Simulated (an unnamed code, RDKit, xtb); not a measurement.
# C3H11FOSi2: ranking a sample of isomers, part 2 of 2

Which of a sample of isomers of C3H11FOSi2 is the most stable in the gas at 298.15 K, and what are its properties? The sample is small against all isomers, and the most stable one of this formula need not be in it.

xtb, the unnamed code and PySCF; isolated molecules. The steps go on from the part before.

## 9. Last filter: a higher level

Single points at CCSD(T)/def2-SVP + MP2/def2-TZVPP - MP2/def2-SVP on the refined geometries decide the order.

c022b, CCSD(T)/def2-SVP:

The input, input.yaml:

```yaml
crystal:
  periodic: [false, false, false]
  atoms:
    - {symbol: C, position_ang: [-1.843813, -2.673218, -1.605361]}
    - {symbol: C, position_ang: [-0.472936, -2.087030, -1.305710]}
    - {symbol: C, position_ang: [-0.345195, -1.543019, 0.117713]}
    - {symbol: F, position_ang: [1.262475, -0.196679, 2.011654]}
    - {symbol: O, position_ang: [1.715101, 0.377398, -0.537337]}
    - {symbol: Si, position_ang: [1.325237, -0.827413, 0.514911]}
    - {symbol: Si, position_ang: [1.206168, 1.766747, -1.288714]}
    - {symbol: H, position_ang: [-1.905403, -3.052990, -2.636684]}
    - {symbol: H, position_ang: [-2.634799, -1.916707, -1.478827]}
    - {symbol: H, position_ang: [-2.076008, -3.508966, -0.926006]}
    - {symbol: H, position_ang: [-0.252028, -1.281176, -2.027150]}
    - {symbol: H, position_ang: [0.300399, -2.856301, -1.479275]}
    - {symbol: H, position_ang: [-0.559656, -2.337129, 0.855740]}
    - {symbol: H, position_ang: [-1.100081, -0.756315, 0.299724]}
    - {symbol: H, position_ang: [2.430297, -1.817636, 0.498243]}
    - {symbol: H, position_ang: [-0.288277, 1.809804, -1.337752]}
    - {symbol: H, position_ang: [1.742602, 1.775674, -2.678825]}
    - {symbol: H, position_ang: [1.706874, 2.960701, -0.549745]}
basis:
  gaussian:
    orbitals: def2-SVP
correlation:
  method: ccsd_t
  frozen_orbitals: {F: 1, O: 1, C: 1, H: 0, Si: 5}
```

Command:

```
$ dft run input.yaml --threads 4 --pin off --max-ram 7830MiB --events-out events.jsonl --progress --plain --runs-dir runs
```

Log, cut to the lines that bear on the results:

```text
Warning: RAYON_NUM_THREADS=4 ignored (pool sized by the plan → 4); use --threads N
Functional definition: HF
  name "HF"
[...]
1594 factors; integrals over basis functions are off by at most 1.2e-3 eV
[...]
mean field -23726.57342950 eV, -871.9354910850 hartree, gradient 1.8e-6 eV, S^2 0.000000; 0 other end points of the search recorded, 0 dependent functions left out
15 core orbitals not correlated: weight in the atoms' cores, before any rotation towards them, 1.000 or more for the frozen orbitals, at most 0.000 for the correlated occupied ones
reference -23726.57342950 eV, -871.9354910850 hartree; 22, 22 occupied and 124, 124 virtual orbitals, 1594 factors
second order -27.05739529 eV of doubles, -0.00000000 eV of singles
cycle   1  -28.29601291 eV  change    -1.2e0 eV  update   1.2e-1
[...]
cycle   8  -29.18091192 eV  change    4.1e-5 eV  update   3.2e-5
perturbative correction -0.70467776 eV, -0.0258964301 hartree
Total energy: -23756.45901918 eV, -873.0337662486 hartree
```

It took 47 s on 4 threads of Arm Neoverse V1, shared host; peak memory 1.6 GiB.

## 10. c022b at MP2/def2-TZVPP

The input, input.yaml:

```yaml
basis:
  gaussian: {orbitals: def2-TZVPP}
crystal:
  periodic: [false, false, false]
  atoms:
    - symbol: C
      position_ang: [-1.843813, -2.673218, -1.605361]
    - symbol: C
      position_ang: [-0.472936, -2.087030, -1.305710]
    - symbol: C
      position_ang: [-0.345195, -1.543019, 0.117713]
    - symbol: F
      position_ang: [1.262475, -0.196679, 2.011654]
    - symbol: O
      position_ang: [1.715101, 0.377398, -0.537337]
    - symbol: Si
      position_ang: [1.325237, -0.827413, 0.514911]
    - symbol: Si
      position_ang: [1.206168, 1.766747, -1.288714]
    - symbol: H
      position_ang: [-1.905403, -3.052990, -2.636684]
    - symbol: H
      position_ang: [-2.634799, -1.916707, -1.478827]
    - symbol: H
      position_ang: [-2.076008, -3.508966, -0.926006]
    - symbol: H
      position_ang: [-0.252028, -1.281176, -2.027150]
    - symbol: H
      position_ang: [0.300399, -2.856301, -1.479275]
    - symbol: H
      position_ang: [-0.559656, -2.337129, 0.855740]
    - symbol: H
      position_ang: [-1.100081, -0.756315, 0.299724]
    - symbol: H
      position_ang: [2.430297, -1.817636, 0.498243]
    - symbol: H
      position_ang: [-0.288277, 1.809804, -1.337752]
    - symbol: H
      position_ang: [1.742602, 1.775674, -2.678825]
    - symbol: H
      position_ang: [1.706874, 2.960701, -0.549745]
correlation: {method: mp2, frozen_orbitals: {F: 1, O: 1, C: 1, H: 0, Si: 5}}
```

Command:

```
$ dft run input.yaml --threads 4 --pin off --max-ram 7830MiB --events-out events.jsonl --progress --plain --runs-dir runs
```

Log:

```text
Warning: RAYON_NUM_THREADS=4 ignored (pool sized by the plan → 4); use --threads N
Functional definition: HF
  name "HF"
  exchange = exact_x
  correlation = 0
2288 factors; integrals over basis functions are off by at most 1.1e-3 eV
mean field evaluation 1: about -23735.4891 eV, gradient 5.3e1 eV
mean field evaluation 2: about -23735.8411 eV, gradient 5.3e1 eV
mean field evaluation 4: about -23742.0116 eV, gradient 5.3e0 eV
mean field evaluation 8: about -23742.1152 eV, gradient 3.5e-1 eV
mean field evaluation 16: about -23742.1156 eV, gradient 8.4e-7 eV
mean field -23742.11558553 eV, -872.5066547841 hartree, gradient 8.4e-7 eV, S^2 0.000000; 0 other end points of the search recorded, 0 dependent functions left out
15 core orbitals not correlated: weight in the atoms' cores, before any rotation towards them, 1.000 or more for the frozen orbitals, at most 0.000 for the correlated occupied ones
reference -23742.11558553 eV, -872.5066547841 hartree; 22, 22 occupied and 356, 356 virtual orbitals, 2288 factors
second order -34.19599775 eV of doubles, -0.00000000 eV of singles
Total energy: -23776.31158327 eV, -873.7633345225 hartree
```

Wall time 13 s (4 threads of Arm Neoverse V1, shared host); peak memory 1.6 GiB.

## 11. c732c at CCSD(T)/def2-SVP

The input, input.yaml:

```yaml
crystal:
  periodic: [false, false, false]
  atoms:
    - {symbol: C, position_ang: [0.996065, -1.328476, 1.464697]}
    - {symbol: C, position_ang: [1.119079, 0.188150, 1.606642]}
    - {symbol: C, position_ang: [1.476388, 0.608492, 3.032410]}
    - {symbol: F, position_ang: [-0.499897, -1.669207, -1.693491]}
    - {symbol: O, position_ang: [-0.784447, 0.711291, -0.550154]}
    - {symbol: Si, position_ang: [-0.446632, 1.066735, 1.048613]}
    - {symbol: Si, position_ang: [-1.429488, -0.336697, -1.625152]}
    - {symbol: H, position_ang: [1.934900, -1.829015, 1.754741]}
    - {symbol: H, position_ang: [0.201672, -1.725642, 2.119346]}
    - {symbol: H, position_ang: [0.761620, -1.631998, 0.433454]}
    - {symbol: H, position_ang: [1.914931, 0.543035, 0.924862]}
    - {symbol: H, position_ang: [1.606644, 1.698378, 3.127184]}
    - {symbol: H, position_ang: [2.416628, 0.134516, 3.359312]}
    - {symbol: H, position_ang: [0.695669, 0.302862, 3.749322]}
    - {symbol: H, position_ang: [-0.292364, 2.547790, 1.144882]}
    - {symbol: H, position_ang: [-1.607394, 0.633728, 1.891482]}
    - {symbol: H, position_ang: [-1.416915, 0.281522, -2.971805]}
    - {symbol: H, position_ang: [-2.782210, -0.776578, -1.195334]}
basis:
  gaussian: {orbitals: def2-SVP}
correlation: {method: ccsd_t, frozen_orbitals: {F: 1, O: 1, C: 1, H: 0, Si: 5}}
```

Command:

```
$ dft run input.yaml --threads 4 --pin off --max-ram 7830MiB --events-out events.jsonl --progress --plain --runs-dir runs
```

Log, cut to the lines that bear on the results:

```text
Warning: RAYON_NUM_THREADS=4 ignored (pool sized by the plan → 4); use --threads N
Functional definition: HF
  name "HF"
[...]
1593 factors; integrals over basis functions are off by at most 1.6e-3 eV
[...]
mean field -23726.44743509 eV, -871.9308608758 hartree, gradient 1.8e-6 eV, S^2 0.000000; 0 other end points of the search recorded, 0 dependent functions left out
15 core orbitals not correlated: weight in the atoms' cores, before any rotation towards them, 1.000 or more for the frozen orbitals, at most 0.000 for the correlated occupied ones
reference -23726.44743509 eV, -871.9308608758 hartree; 22, 22 occupied and 124, 124 virtual orbitals, 1593 factors
second order -27.14608925 eV of doubles, -0.00000000 eV of singles
cycle   1  -28.35505469 eV  change    -1.2e0 eV  update   1.2e-1
[...]
cycle   8  -29.24571154 eV  change    4.3e-5 eV  update   3.4e-5
perturbative correction -0.71626344 eV, -0.0263221959 hartree
Total energy: -23756.40941007 eV, -873.0319431474 hartree
```

It took 48 s on 4 threads of Arm Neoverse V1, shared host; peak memory 1.6 GiB.

## 12. The ranking

Energies in kcal/mol from c022b; G adds the thermal terms to the CCSD(T)/def2-SVP + MP2/def2-TZVPP - MP2/def2-SVP energy. The columns left of the relaxed level are at the tight-binding geometries.

```tsv
label	SMILES	spin	GFN2-xTB	HF/STO-3G	r2SCAN-D4/def2-SVP	PBE0-D3(BJ)/def2-SVP	HF/def2-SVP	MP2/def2-SVP	CCSD(T)/def2-SVP + MP2/def2-TZVPP - MP2/def2-SVP	G	share at equilibrium	T1
c022b	CCC[Si@H](F)O[SiH3]	singlet	0.0	0.0	0.0	0.0	0.0	0.0	0.0	0.0	96.7 %	0.010
c732c	CC(C)[SiH2]O[SiH2]F	singlet	-1.8	4.2	1.8	1.3	2.9	0.9	1.5	2.0	3.3 %	0.010
```

Lowest found: c022b, `CCC[Si@H](F)O[SiH3]`, a singlet. Some bond lengths: C1–C2 1.521 Å, C2–C3 1.529 Å, C3–Si6 1.860 Å, F4–Si6 1.625 Å, O5–Si6 1.646 Å, O5–Si7 1.659 Å, C1–H8 1.101 Å, C1–H9 1.102 Å, C1–H10 1.102 Å, C2–H11 1.104 Å, C2–H12 1.105 Å, C3–H13 1.105 Å, C3–H14 1.105 Å, Si6–H15 1.484 Å, Si7–H16 1.496 Å, Si7–H17 1.490 Å. Some angles: C1–C2–C3 113.3°, C2–C3–Si6 114.2°, C3–Si6–F4 108.1°, C3–Si6–O5 111.0°, F4–Si6–O5 108.3°, Si6–O5–Si7 146.0°, C1–C2–H11 109.5°, C1–C2–H12 109.4°, C3–C2–H11 109.4°, C3–C2–H12 109.6°.

```xyz
18

C    -1.8438   -2.6732   -1.6054
C    -0.4729   -2.0870   -1.3057
C    -0.3452   -1.5430    0.1177
F     1.2625   -0.1967    2.0117
O     1.7151    0.3774   -0.5373
Si    1.3252   -0.8274    0.5149
Si    1.2062    1.7667   -1.2887
H    -1.9054   -3.0530   -2.6367
H    -2.6348   -1.9167   -1.4788
H    -2.0760   -3.5090   -0.9260
H    -0.2520   -1.2812   -2.0271
H     0.3004   -2.8563   -1.4793
H    -0.5597   -2.3371    0.8557
H    -1.1001   -0.7563    0.2997
H     2.4303   -1.8176    0.4982
H    -0.2883    1.8098   -1.3378
H     1.7426    1.7757   -2.6788
H     1.7069    2.9607   -0.5497
```

## 13. Summary of results

The summary covers parts 1 to 2.

```
                                 quantity                                                                    value
                   lowest structure found                                             CCC[Si@H](F)O[SiH3], singlet
                            next finalist                   CC(C)[SiH2]O[SiH2]F, singlet, 2.0 kcal/mol higher in G
share at equilibrium, among the finalists                                                                   96.7 %
                                   funnel  54 starts, 53 minima at GFN2-xTB, 6 screening runs, 3 relaxed, 2 ranked
```

**Reading.** `CCC[Si@H](F)O[SiH3]` comes out lowest. The margin, 2.0 kcal/mol, is modest. HF/STO-3G, r2SCAN-D4/def2-SVP, PBE0-D3(BJ)/def2-SVP, HF/def2-SVP and MP2/def2-SVP already put its bonding pattern lowest among the structures in one piece; GFN2-xTB favours the singlet CC(C)[SiH2]O[SiH2]F (c732a, not a finalist). 4 minima inside the window were never screened. The search is not exhaustive (a finite list of starts, one conformer a finalist), so a lower isomer can't be ruled out. Only 14 drawn patterns were tried, so whole families of isomers are missing, and the result ranks this sample alone. The lowest isomer need not be the one that is made and kept in a bottle, which depends on barriers.
